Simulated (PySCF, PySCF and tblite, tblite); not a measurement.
# C3H10F2Si2: conformers and averaged spectra, part 2 of 4

PySCF and tblite. Atoms count from 0. Earlier steps stand in the parts before.

## (4) GFN2-xTB relaxation, conformer 5

The job: settings as JSON, then the geometry in Å.

```
{"job": {"xc": "GFN2-xTB", "basis": "xTB", "kind": "relax"}, "charge": 0, "multiplicity": 1}
C      0.440800    -0.846700    -1.667800
Si     0.632400    -0.161200     0.043200
C      2.146800     0.945400     0.107500
F      0.950400    -1.387400     1.026300
C     -0.844000     0.758200     0.674100
Si    -2.229100    -0.426200     0.905900
F     -1.996900    -1.258900     2.251200
H      1.369300    -1.297600    -2.010500
H     -0.343200    -1.612200    -1.708400
H      0.162100    -0.050900    -2.366800
H      2.000800     1.809700    -0.557400
H      3.029200     0.405800    -0.215900
H      2.305300     1.320900     1.129000
H     -1.116800     1.532400    -0.059900
H     -0.615000     1.282400     1.607400
H     -3.491000     0.339000     1.072900
H     -2.408100    -1.340700    -0.240700
```

Standard output:

```text
step      E/eV     max force
  0    -668.07022    1.834
  1    -668.15577    0.698
  2    -668.17850    0.370
  3    -668.19496    0.490
  4    -668.21757    0.488
  5    -668.23727    0.314
  6    -668.24899    0.274
  7    -668.25511    0.209
  8    -668.25969    0.229
  9    -668.26464    0.238
 10    -668.26940    0.173
 11    -668.27260    0.119
 12    -668.27478    0.129
 13    -668.27696    0.124
 14    -668.27925    0.111
 15    -668.28132    0.110
 16    -668.28308    0.121
 17    -668.28455    0.098
 18    -668.28569    0.086
 19    -668.28648    0.066
 20    -668.28709    0.060
 21    -668.28772    0.069
 22    -668.28836    0.069
 23    -668.28889    0.053
 24    -668.28926    0.047
 25    -668.28954    0.036
 26    -668.28954    0.036
 27    -668.28966    0.029
 28    -668.28985    0.027
 29    -668.28991    0.029
 30    -668.29004    0.021
 31    -668.29010    0.022
 32    -668.29017    0.018
 33    -668.29023    0.022
 34    -668.29029    0.017
 35    -668.29035    0.017
 36    -668.29041    0.019
 37    -668.29047    0.019
 38    -668.29053    0.023
 39    -668.29058    0.020
 40    -668.29064    0.021
 41    -668.29071    0.025
 42    -668.29080    0.028
 43    -668.29088    0.022
 44    -668.29097    0.020
 45    -668.29107    0.024
 46    -668.29119    0.029
 47    -668.29131    0.025
 48    -668.29139    0.018
 49    -668.29145    0.016
 50    -668.29149    0.018
 51    -668.29154    0.017
 52    -668.29158    0.021
 53    -668.29162    0.020
 54    -668.29166    0.018
 55    -668.29169    0.018
 56    -668.29170    0.010
 57    -668.29171    0.009
 58    -668.29172    0.009
 59    -668.29174    0.014
 60    -668.29176    0.016
 61    -668.29178    0.013
 62    -668.29181    0.016
 63    -668.29185    0.020
 64    -668.29189    0.018
 65    -668.29192    0.014
 66    -668.29194    0.013
 67    -668.29197    0.015
 68    -668.29201    0.020
 69    -668.29206    0.026
 70    -668.29212    0.023
 71    -668.29216    0.014
 72    -668.29220    0.016
 73    -668.29224    0.015
 74    -668.29228    0.016
 75    -668.29232    0.016
 76    -668.29234    0.017
 77    -668.29237    0.017
 78    -668.29243    0.028
 79    -668.29254    0.037
 80    -668.29266    0.032
 81    -668.29275    0.016
 82    -668.29280    0.017
 83    -668.29283    0.017
 84    -668.29287    0.018
 85    -668.29292    0.024
 86    -668.29297    0.018
 87    -668.29303    0.017
 88    -668.29314    0.022
 89    -668.29325    0.031
 90    -668.29340    0.033
 91    -668.29349    0.023
 92    -668.29355    0.018
 93    -668.29358    0.016
 94    -668.29362    0.012
 95    -668.29364    0.014
 96    -668.29365    0.015
 97    -668.29368    0.012
 98    -668.29369    0.011
 99    -668.29374    0.010
100    -668.29375    0.010
101    -668.29377    0.011
102    -668.29379    0.012
103    -668.29381    0.011
104    -668.29386    0.021
105    -668.29392    0.028
106    -668.29399    0.022
107    -668.29403    0.013
108    -668.29405    0.012
109    -668.29408    0.017
110    -668.29412    0.022
111    -668.29416    0.018
112    -668.29420    0.014
113    -668.29421    0.019
114    -668.29425    0.019
115    -668.29429    0.017
116    -668.29447    0.027
117    -668.29464    0.032
118    -668.29461    0.098
119    -668.29494    0.040
120    -668.29515    0.037
121    -668.29423    0.288
122    -668.29605    0.052
123    -668.29653    0.039
124    -668.29389    0.340
125    -668.29702    0.032
126    -668.29732    0.029
127    -668.29570    0.279
128    -668.29776    0.031
129    -668.29799    0.033
130    -668.29818    0.163
131    -668.29861    0.071
132    -668.29888    0.064
133    -668.30049    0.089
134    -668.30090    0.080
135    -668.30150    0.078
136    -668.30224    0.054
137    -668.30220    0.183
138    -668.30340    0.095
139    -668.30384    0.042
140    -668.30433    0.038
141    -668.30470    0.057
142    -668.30503    0.058
143    -668.30547    0.044
144    -668.30577    0.037
145    -668.30601    0.029
146    -668.30616    0.032
147    -668.30630    0.048
148    -668.30648    0.031
149    -668.30678    0.033
150    -668.30697    0.033
151    -668.30710    0.033
152    -668.30725    0.028
153    -668.30738    0.032
154    -668.30751    0.026
155    -668.30763    0.025
156    -668.30774    0.020
157    -668.30784    0.023
158    -668.30793    0.027
159    -668.30802    0.031
160    -668.30813    0.024
161    -668.30823    0.019
162    -668.30830    0.019
163    -668.30835    0.022
164    -668.30845    0.025
165    -668.30855    0.024
166    -668.30863    0.015
167    -668.30868    0.014
168    -668.30871    0.018
169    -668.30874    0.016
170    -668.30878    0.010
171    -668.30880    0.010
172    -668.30882    0.009
173    -668.30884    0.009
174    -668.30886    0.012
175    -668.30888    0.012
176    -668.30890    0.009
177    -668.30892    0.009
178    -668.30893    0.010
179    -668.30895    0.011
180    -668.30897    0.012
181    -668.30898    0.008
182    -668.30899    0.007
183    -668.30900    0.009
184    -668.30901    0.011
185    -668.30903    0.008
186    -668.30904    0.007
187    -668.30905    0.009
188    -668.30906    0.009
189    -668.30907    0.010
190    -668.30909    0.010
191    -668.30910    0.010
192    -668.30911    0.010
193    -668.30912    0.011
194    -668.30914    0.010
195    -668.30915    0.009
196    -668.30916    0.007
197    -668.30917    0.009
198    -668.30918    0.010
199    -668.30920    0.010
200    -668.30922    0.009
201    -668.30924    0.007
202    -668.30925    0.007
203    -668.30926    0.006
204    -668.30927    0.007
205    -668.30928    0.006
206    -668.30929    0.006
207    -668.30929    0.006
208    -668.30930    0.005
209    -668.30931    0.004
210    -668.30931    0.005
211    -668.30932    0.005
212    -668.30932    0.004
```

Relaxing gained 0.239 eV and moved the atoms by 0.61 Å on average (rms).

## (5) Shieldings, conformer 1: B97-2/pcSseg-1 in water

The job: settings as JSON, then the geometry in Å.

```
{"job": {"xc": "B97-2", "basis": "pcSseg-1", "solvent": "water", "kind": "nmr", "pop": true}, "charge": 0, "multiplicity": 1}
C     -1.064624     1.786486    -0.399583
Si    -0.692017     0.246946     0.637461
C     -1.554473    -1.317184     0.004334
F     -1.301997     0.529982     2.128054
C      1.175523    -0.021441     0.898123
Si     2.120557    -0.642034    -0.616344
F      1.719082     0.298704    -1.866374
H     -2.128345     1.888249    -0.593799
H     -0.738448     2.688231     0.110889
H     -0.554717     1.746710    -1.356209
H     -1.339258    -2.170626     0.640748
H     -1.234240    -1.565543    -1.002067
H     -2.632634    -1.188775    -0.014031
H      1.319293    -0.726533     1.715831
H      1.615497     0.918302     1.233535
H      3.563459    -0.481959    -0.492424
H      1.720345    -1.977484    -1.038054
```

Standard output:

```text
coarse grid: 14880 points
cycle   1  E = -898.8718069179  dE =  2.732e-01  |g| = 8.950e-01  |ddm| = 3.596e+00
cycle   2  E = -898.7667053745  dE =  1.051e-01  |g| = 1.245e+00  |ddm| = 1.511e+00
cycle   3  E = -899.0135369523  dE = -2.468e-01  |g| = 1.122e-01  |ddm| = 9.228e-01
cycle   4  E = -899.0160512800  dE = -2.514e-03  |g| = 2.499e-02  |ddm| = 9.565e-02
cycle   5  E = -899.0161875172  dE = -1.362e-04  |g| = 4.707e-03  |ddm| = 2.201e-02
cycle   6  E = -899.0161920749  dE = -4.558e-06  |g| = 1.769e-03  |ddm| = 5.313e-03
final grid: 134408 points
cycle   7  E = -899.0526270436  dE = -5.401e-05  |g| = 1.296e-02  |ddm| = 2.507e-02
cycle   8  E = -899.0526048613  dE =  2.218e-05  |g| = 1.778e-02  |ddm| = 1.780e-02
cycle   9  E = -899.0526483839  dE = -4.352e-05  |g| = 9.884e-04  |ddm| = 1.127e-02
cycle  10  E = -899.0526484993  dE = -1.154e-07  |g| = 2.706e-04  |ddm| = 7.876e-04
cycle  11  E = -899.0526485176  dE = -1.826e-08  |g| = 6.143e-05  |ddm| = 2.689e-04
cycle  12  E = -899.0526485183  dE = -7.003e-10  |g| = 1.941e-05  |ddm| = 5.737e-05
converged SCF energy = -899.0526485183

GIAO shielding tensors (ppm)
atom      isotropic    diamagn.    paramagn.     s11        s22        s33       span
  0 C      184.616     257.077     -72.461    174.542    184.459    194.848     20.306
  1 Si     314.967     879.852    -564.885    296.486    307.555    340.861     44.375
  2 C      185.999     257.378     -71.379    178.404    185.401    194.191     15.787
  3 F      356.995     470.719    -113.724    346.380    357.348    367.259     20.879
  4 C      179.938     263.463     -83.525    160.960    186.221    192.632     31.672
  5 Si     346.981     879.007    -532.026    290.228    348.952    401.763    111.535
  6 F      398.447     473.732     -75.285    368.096    393.261    433.983     65.887
  7 H       31.331      30.643       0.688     26.912     28.631     38.449     11.537
  8 H       31.309      31.139       0.170     27.324     28.546     38.057     10.733
  9 H       31.613      33.647      -2.034     26.747     30.440     37.651     10.904
 10 H       31.314      31.873      -0.559     27.178     28.830     37.933     10.755
 11 H       31.569      33.745      -2.176     27.323     29.782     37.601     10.278
 12 H       31.321      30.511       0.810     26.985     28.500     38.479     11.494
 13 H       31.636      32.418      -0.781     27.101     28.945     38.864     11.763
 14 H       30.804      32.867      -2.063     26.760     28.681     36.972     10.212
 15 H       26.583      28.245      -1.662     22.813     24.678     32.258      9.445
 16 H       26.765      30.221      -3.456     24.042     25.028     31.224      7.183
```

Run time: 38 s. Hardware: 1 thread of Arm Neoverse V1, shared host; peak memory 0.92 GiB.

This run: HOMO -8.23 eV, LUMO 0.53 eV; dipole 1.54 D.

Orbitals, density, ELF and potential are computed afterwards from the orbital file.

Frontier orbitals at B97-2/pcSseg-1, with the share of their density that lies nearest to each atom:

```csv
orbital,energy (eV),lies on
HOMO,-8.23,C4 33 %; Si1 14 %; H15 11 %
LUMO,0.53,"Si5 23 %; H15, H16 about 17 % each; F6 16 %"
```

ELF in a plane through or near 6 of the atoms.

Values, 10 rows by 14 columns:
```
0.00 0.00 0.00 0.00 0.00 0.00 0.00 0.00 0.00 0.00 0.00 0.00 0.00 0.00
0.00 0.00 0.00 0.00 0.00 0.00 0.00 0.00 0.00 0.00 0.00 0.00 0.00 0.00
0.00 0.00 0.00 0.00 0.00 0.00 0.00 0.05 0.67 0.45 0.03 0.00 0.00 0.00
0.00 0.00 0.34 0.41 0.01 0.03 0.00 0.26 0.57 0.72 0.92 0.07 0.00 0.00
0.00 0.07 1.00 1.00 0.24 0.23 0.03 0.28 0.83 0.85 0.98 0.15 0.00 0.00
0.00 0.01 0.87 0.86 0.60 0.09 0.14 0.22 0.49 0.07 0.00 0.00 0.00 0.00
0.00 0.00 0.01 0.36 0.99 0.91 0.01 0.50 0.27 0.94 0.92 0.00 0.00 0.00
0.00 0.00 0.00 0.12 0.88 0.39 0.01 0.47 0.63 0.91 0.91 0.00 0.00 0.00
0.00 0.00 0.00 0.00 0.00 0.00 0.00 0.14 0.18 0.04 0.00 0.00 0.00 0.00
0.00 0.00 0.00 0.00 0.00 0.00 0.00 0.00 0.00 0.00 0.00 0.00 0.00 0.00
```
The map spans 12.4 Å across and 10.2 Å up, centred on the molecule. Atoms in the plane (x, y in Å): C0 (1.5, 1.5), C2 (1.1, -1.7), Si5 (-2.3, 0.0), H7 (2.5, 1.3), H12 (2.2, -1.8), H15 (-3.6, 0.5).

On the surface of density 0.002 e/bohr³ the electrostatic potential runs from -1.38 V near F3 to 1.50 V near H13.

## (6) Single-point energy, conformer 1: PBE0/def2-SVP in water

Changed since step 5:

```diff
@@ -1,2 +1,2 @@
-{"job": {"xc": "B97-2", "basis": "pcSseg-1", "solvent": "water", "kind": "nmr", "pop": true}, "charge": 0, "multiplicity": 1}
+{"job": {"xc": "PBE0", "basis": "def2-SVP", "solvent": "water", "kind": "sp"}, "charge": 0, "multiplicity": 1}
 C     -1.064624     1.786486    -0.399583
```

Standard output:

```text
coarse grid: 14880 points
cycle   1  E = -897.9223424259  dE =  2.617e-01  |g| = 8.291e-01  |ddm| = 3.896e+00
cycle   2  E = -897.8444947163  dE =  7.785e-02  |g| = 1.093e+00  |ddm| = 1.785e+00
cycle   3  E = -898.0519444016  dE = -2.074e-01  |g| = 9.658e-02  |ddm| = 1.050e+00
cycle   4  E = -898.0538245575  dE = -1.880e-03  |g| = 2.323e-02  |ddm| = 1.009e-01
cycle   5  E = -898.0539575746  dE = -1.330e-04  |g| = 3.813e-03  |ddm| = 2.479e-02
cycle   6  E = -898.0539607598  dE = -3.185e-06  |g| = 1.486e-03  |ddm| = 5.128e-03
final grid: 134408 points
cycle   7  E = -898.1656925630  dE = -2.428e-05  |g| = 7.456e-03  |ddm| = 2.413e-02
cycle   8  E = -898.1656876208  dE =  4.942e-06  |g| = 8.751e-03  |ddm| = 1.460e-02
cycle   9  E = -898.1657070560  dE = -1.944e-05  |g| = 7.803e-04  |ddm| = 8.047e-03
cycle  10  E = -898.1657071613  dE = -1.053e-07  |g| = 6.923e-05  |ddm| = 7.308e-04
cycle  11  E = -898.1657071622  dE = -8.285e-10  |g| = 2.862e-05  |ddm| = 1.017e-04
converged SCF energy = -898.1657071622
```

Run time: 9.6 s. Hardware: 1 thread of Arm Neoverse V1, shared host; peak memory 0.65 GiB.

This run: HOMO -8.39 eV, LUMO 0.73 eV; dipole 1.37 D.

## (7) Shieldings, conformer 2: B97-2/pcSseg-1 in water

The job: settings as JSON, then the geometry in Å.

```
{"job": {"xc": "B97-2", "basis": "pcSseg-1", "solvent": "water", "kind": "nmr", "pop": false}, "charge": 0, "multiplicity": 1}
C     -0.968586    -1.666903    -0.087821
Si    -0.610440     0.185704    -0.236739
C     -2.102547     1.259210     0.235286
F     -0.325127     0.488516    -1.814912
C      0.974589     0.729915     0.664610
Si     2.557732    -0.131885     0.085411
F      2.395927    -1.700722     0.434628
H     -1.780359    -1.964266    -0.745557
H     -0.094949    -2.252395    -0.356054
H     -1.246717    -1.941706     0.924665
H     -2.367672     1.146472     1.281505
H     -2.973183     0.989636    -0.354722
H     -1.902109     2.311601     0.057426
H      0.852796     0.562304     1.734437
H      1.097423     1.804823     0.538101
H      2.765728    -0.091912    -1.351894
H      3.720496     0.283637     0.861622
```

Standard output:

```text
coarse grid: 14880 points
cycle   1  E = -898.8714109598  dE =  2.755e-01  |g| = 8.952e-01  |ddm| = 3.596e+00
cycle   2  E = -898.7686328326  dE =  1.028e-01  |g| = 1.239e+00  |ddm| = 1.518e+00
cycle   3  E = -899.0133366339  dE = -2.447e-01  |g| = 1.101e-01  |ddm| = 9.235e-01
cycle   4  E = -899.0157458337  dE = -2.409e-03  |g| = 2.478e-02  |ddm| = 9.430e-02
cycle   5  E = -899.0158799114  dE = -1.341e-04  |g| = 4.398e-03  |ddm| = 2.155e-02
cycle   6  E = -899.0158838470  dE = -3.936e-06  |g| = 1.772e-03  |ddm| = 5.088e-03
final grid: 134408 points
cycle   7  E = -899.0521397728  dE = -5.070e-05  |g| = 1.340e-02  |ddm| = 2.153e-02
cycle   8  E = -899.0521159549  dE =  2.382e-05  |g| = 1.844e-02  |ddm| = 1.869e-02
cycle   9  E = -899.0521627190  dE = -4.676e-05  |g| = 9.636e-04  |ddm| = 1.170e-02
cycle  10  E = -899.0521628284  dE = -1.094e-07  |g| = 2.677e-04  |ddm| = 7.874e-04
cycle  11  E = -899.0521628463  dE = -1.787e-08  |g| = 5.837e-05  |ddm| = 2.633e-04
cycle  12  E = -899.0521628469  dE = -6.205e-10  |g| = 1.852e-05  |ddm| = 5.544e-05
converged SCF energy = -899.0521628469

GIAO shielding tensors (ppm)
atom      isotropic    diamagn.    paramagn.     s11        s22        s33       span
  0 C      185.071     257.929     -72.858    178.226    182.858    194.129     15.903
  1 Si     315.762     880.792    -565.030    294.859    313.874    338.554     43.694
  2 C      184.476     256.069     -71.592    176.015    182.226    195.187     19.173
  3 F      364.934     473.912    -108.978    358.946    365.577    370.278     11.332
  4 C      181.494     263.750     -82.256    170.644    180.742    193.095     22.452
  5 Si     347.144     878.166    -531.022    289.279    347.604    404.548    115.269
  6 F      399.654     472.283     -72.629    371.550    394.717    432.696     61.146
  7 H       31.355      31.018       0.337     27.050     28.517     38.497     11.447
  8 H       31.269      33.401      -2.132     26.023     30.300     37.484     11.461
  9 H       31.598      32.390      -0.792     28.174     28.555     38.064      9.890
 10 H       31.627      31.570       0.057     27.667     29.050     38.165     10.498
 11 H       31.350      30.257       1.093     26.960     28.829     38.260     11.300
 12 H       31.379      31.188       0.192     27.083     29.054     38.001     10.918
 13 H       31.340      33.837      -2.497     27.304     29.151     37.565     10.261
 14 H       31.677      32.989      -1.312     26.809     29.516     38.706     11.898
 15 H       26.646      29.494      -2.848     23.640     25.137     31.161      7.521
 16 H       26.520      27.895      -1.376     22.613     24.778     32.168      9.555
```

Run time: 26 s. Hardware: 1 thread of Arm Neoverse V1, shared host; peak memory 1 GiB.

Key values: HOMO -8.07 eV, LUMO 0.56 eV; dipole 2.96 D.

## (8) Single-point energy, conformer 2: PBE0/def2-SVP in water

Changed since step 7:

```diff
@@ -1,2 +1,2 @@
-{"job": {"xc": "B97-2", "basis": "pcSseg-1", "solvent": "water", "kind": "nmr", "pop": false}, "charge": 0, "multiplicity": 1}
+{"job": {"xc": "PBE0", "basis": "def2-SVP", "solvent": "water", "kind": "sp"}, "charge": 0, "multiplicity": 1}
 C     -0.968586    -1.666903    -0.087821
```

Standard output:

```text
coarse grid: 14880 points
cycle   1  E = -897.9220202217  dE =  2.639e-01  |g| = 8.298e-01  |ddm| = 3.897e+00
cycle   2  E = -897.8459844900  dE =  7.604e-02  |g| = 1.089e+00  |ddm| = 1.746e+00
cycle   3  E = -898.0519277724  dE = -2.059e-01  |g| = 9.475e-02  |ddm| = 1.016e+00
cycle   4  E = -898.0537268428  dE = -1.799e-03  |g| = 2.306e-02  |ddm| = 9.780e-02
cycle   5  E = -898.0538579532  dE = -1.311e-04  |g| = 3.620e-03  |ddm| = 2.419e-02
cycle   6  E = -898.0538607770  dE = -2.824e-06  |g| = 1.494e-03  |ddm| = 4.914e-03
final grid: 134408 points
cycle   7  E = -898.1651090703  dE = -2.455e-05  |g| = 7.302e-03  |ddm| = 2.177e-02
cycle   8  E = -898.1651047885  dE =  4.282e-06  |g| = 8.394e-03  |ddm| = 1.406e-02
cycle   9  E = -898.1651229603  dE = -1.817e-05  |g| = 7.151e-04  |ddm| = 7.782e-03
cycle  10  E = -898.1651230496  dE = -8.921e-08  |g| = 7.349e-05  |ddm| = 6.851e-04
cycle  11  E = -898.1651230504  dE = -8.874e-10  |g| = 2.880e-05  |ddm| = 9.376e-05
converged SCF energy = -898.1651230504
```

Wall time 8.8 s (1 thread of Arm Neoverse V1, shared host); peak memory 0.65 GiB.

This run: HOMO -8.23 eV, LUMO 0.76 eV; dipole 2.91 D.

## (9) Shieldings, conformer 3: B97-2/pcSseg-1 in water

The job: settings as JSON, then the geometry in Å.

```
{"job": {"xc": "B97-2", "basis": "pcSseg-1", "solvent": "water", "kind": "nmr", "pop": false}, "charge": 0, "multiplicity": 1}
C     -0.754093     1.843174    -0.221001
Si    -0.672158     0.000684     0.213440
C     -2.254999    -0.938488    -0.247379
F     -0.558436    -0.070609     1.839375
C      0.895386    -0.836102    -0.453353
Si     2.506191    -0.228946     0.335350
F      3.715253    -1.007991    -0.404399
H      0.110927     2.370619     0.169406
H     -0.782210     2.004194    -1.293614
H     -1.639478     2.307302     0.203223
H     -2.413791    -0.960764    -1.320768
H     -3.127836    -0.476450     0.204494
H     -2.213969    -1.966679     0.100424
H      0.950210    -0.693724    -1.532485
H      0.817367    -1.912730    -0.297810
H      2.771791     1.175868     0.052139
H      2.642847    -0.597327     1.734033
```

Standard output:

```text
coarse grid: 14880 points
cycle   1  E = -898.8706657367  dE =  2.733e-01  |g| = 8.975e-01  |ddm| = 3.592e+00
cycle   2  E = -898.7660060302  dE =  1.047e-01  |g| = 1.246e+00  |ddm| = 1.485e+00
cycle   3  E = -899.0132133880  dE = -2.472e-01  |g| = 1.112e-01  |ddm| = 9.005e-01
cycle   4  E = -899.0156869550  dE = -2.474e-03  |g| = 2.484e-02  |ddm| = 9.458e-02
cycle   5  E = -899.0158221092  dE = -1.352e-04  |g| = 4.421e-03  |ddm| = 2.153e-02
cycle   6  E = -899.0158259777  dE = -3.868e-06  |g| = 1.788e-03  |ddm| = 4.904e-03
final grid: 134408 points
cycle   7  E = -899.0523751026  dE = -4.847e-05  |g| = 1.321e-02  |ddm| = 2.211e-02
cycle   8  E = -899.0523522376  dE =  2.286e-05  |g| = 1.809e-02  |ddm| = 1.763e-02
cycle   9  E = -899.0523972360  dE = -4.500e-05  |g| = 9.781e-04  |ddm| = 1.111e-02
cycle  10  E = -899.0523973478  dE = -1.117e-07  |g| = 2.709e-04  |ddm| = 7.827e-04
cycle  11  E = -899.0523973658  dE = -1.804e-08  |g| = 5.918e-05  |ddm| = 2.625e-04
cycle  12  E = -899.0523973665  dE = -6.407e-10  |g| = 1.785e-05  |ddm| = 5.678e-05
converged SCF energy = -899.0523973665

GIAO shielding tensors (ppm)
atom      isotropic    diamagn.    paramagn.     s11        s22        s33       span
  0 C      185.503     257.424     -71.921    176.741    185.523    194.245     17.504
  1 Si     315.094     880.630    -565.536    296.805    308.020    340.455     43.650
  2 C      184.251     256.014     -71.763    176.112    181.399    195.241     19.130
  3 F      358.514     473.835    -115.321    352.164    361.196    362.183     10.019
  4 C      179.023     263.763     -84.740    156.989    183.425    196.656     39.667
  5 Si     345.264     877.142    -531.878    281.496    349.634    404.663    123.167
  6 F      394.090     466.403     -72.313    373.101    385.285    423.885     50.784
  7 H       31.458      33.034      -1.577     26.803     29.792     37.778     10.974
  8 H       31.663      32.344      -0.681     27.915     28.856     38.218     10.302
  9 H       31.414      30.769       0.645     27.089     28.757     38.398     11.309
 10 H       31.633      31.509       0.124     27.710     29.048     38.141     10.431
 11 H       31.380      30.082       1.298     27.057     28.791     38.294     11.237
 12 H       31.357      31.200       0.157     27.019     29.089     37.963     10.944
 13 H       31.278      33.871      -2.592     27.029     29.421     37.385     10.356
 14 H       30.834      33.103      -2.269     26.078     29.669     36.755     10.677
 15 H       26.532      29.939      -3.407     22.172     26.904     30.520      8.347
 16 H       26.620      29.440      -2.820     22.393     26.554     30.914      8.521
```

It took 25 s on 1 thread of Arm Neoverse V1, shared host; peak memory 1 GiB.

Key values: HOMO -8.14 eV, LUMO 0.52 eV; dipole 3.20 D.

[end of part 2 of 4]
